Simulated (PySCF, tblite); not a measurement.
# C2H5BF2GeSi: geometry, infrared bands and NMR shifts

Aim: predict the infrared bands and NMR shifts of C2H5BF2GeSi (`F[B](F)[GeH2][C]#C[SiH3]`).

Computed with tblite 0.8.0 and PySCF 2.14.0, with density-fitted response routines of our own, on a single molecule in the gas phase. Atoms are numbered from 0 throughout.

### 1 The starting structure

12 atoms, charge 0, multiplicity 1; geometry from: force field or distance geometry start.

Bonds of the start (Å): F0–B1 1.43, B1–F2 1.46, B1–Ge3 2.01, Ge3–C4 1.89, C4–C5 1.21, C5–Si6 1.81, Ge3–H7 1.54, Ge3–H8 1.56, Si6–H9 1.46, Si6–H10 1.48, Si6–H11 1.47.

### 2 Geometry optimisation with GFN2-xTB

What the job is given:

```
{"job": {"kind": "relax", "xc": "GFN2-xTB", "basis": "xTB"}, "charge": 0, "multiplicity": 1}
F      2.282000     1.889500    -0.478000
B      2.851100     0.608800    -0.191500
F      4.300600     0.442800    -0.166700
Ge     1.664200    -0.968100     0.206000
C     -0.147900    -0.436600     0.126200
C     -1.304200    -0.089600     0.054700
Si    -3.034200     0.436600    -0.039300
H      1.932300    -2.088900    -0.822300
H      1.975400    -1.511900     1.638600
H     -3.184700     1.461900    -1.070800
H     -3.879900    -0.726600    -0.371200
H     -3.453400     0.981400     1.264800
```

Started as:

```bash
> OMP_NUM_THREADS=1 python probes_run.py task.json out
```

One launch serves the whole session: the jobs run in the order shown.

**Question.** This job is followed by: GFN2-xTB harmonic vibrations, gas phase; GIAO PBE0/pcSseg-1 NMR shielding, non-relativistic, gas phase. What will the session give for the following? strongest single infrared mode (GFN2-xTB); zero-point energy (GFN2-xTB); 13C shifts against TMS (PBE0/pcSseg-1); 1H shifts against TMS (PBE0/pcSseg-1, means over atoms taken as alike); 19F shifts against CFCl3 (PBE0/pcSseg-1, means over atoms taken as alike); 11B shifts against BF3·OEt2 (PBE0/pcSseg-1); 73Ge shifts against GeMe4 (PBE0/pcSseg-1); 29Si shifts against TMS (PBE0/pcSseg-1).

**Answer**, as computed:

| quantity | value |
| --- | --- |
| strongest single infrared mode (GFN2-xTB) | 680 cm⁻¹, 468 km/mol |
| zero-point energy (GFN2-xTB) | 35.5 kcal/mol |
| 13C shifts against TMS (PBE0/pcSseg-1) | 114.3, 112.9 ppm |
| 1H shifts against TMS (PBE0/pcSseg-1, means over atoms taken as alike) | 4.23, 4.00 ppm |
| 19F shifts against CFCl3 (PBE0/pcSseg-1, means over atoms taken as alike) | -18.5 ppm |
| 11B shifts against BF3·OEt2 (PBE0/pcSseg-1) | 30.0 ppm |
| 73Ge shifts against GeMe4 (PBE0/pcSseg-1) | -324 ppm |
| 29Si shifts against TMS (PBE0/pcSseg-1) | -99.3 ppm |

In words: The optimisation took 26 steps and gained 0.720 eV; among the close pairs (by a distance rule), B1–F2 changed most, from 1.459 to 1.314 Å. The lowest mode is slightly imaginary (3i cm⁻¹), a soft motion within the noise of the Hessian, so the minimum is not strictly shown. The strongest single mode, at 680 cm⁻¹, moves mainly H7 and H8. Unscaled tight-binding wavenumbers are off by several per cent, some by more. Its intensities can rank the bands wrongly. At PBE0/pcSseg-1: The largest span, 373 ppm, is at F0, F2, where the paramagnetic term is -277 ppm. Spin-orbit coupling is left out, which matters for shieldings and couplings at and beside the heavy atoms.

Wall times with 12 atoms in the input: PBE0/pcSseg-1 NMR shielding in PySCF, 45 s, on one thread of Arm Neoverse N1. The times give a sense of scale. The hosts were shared, so the times are rough.
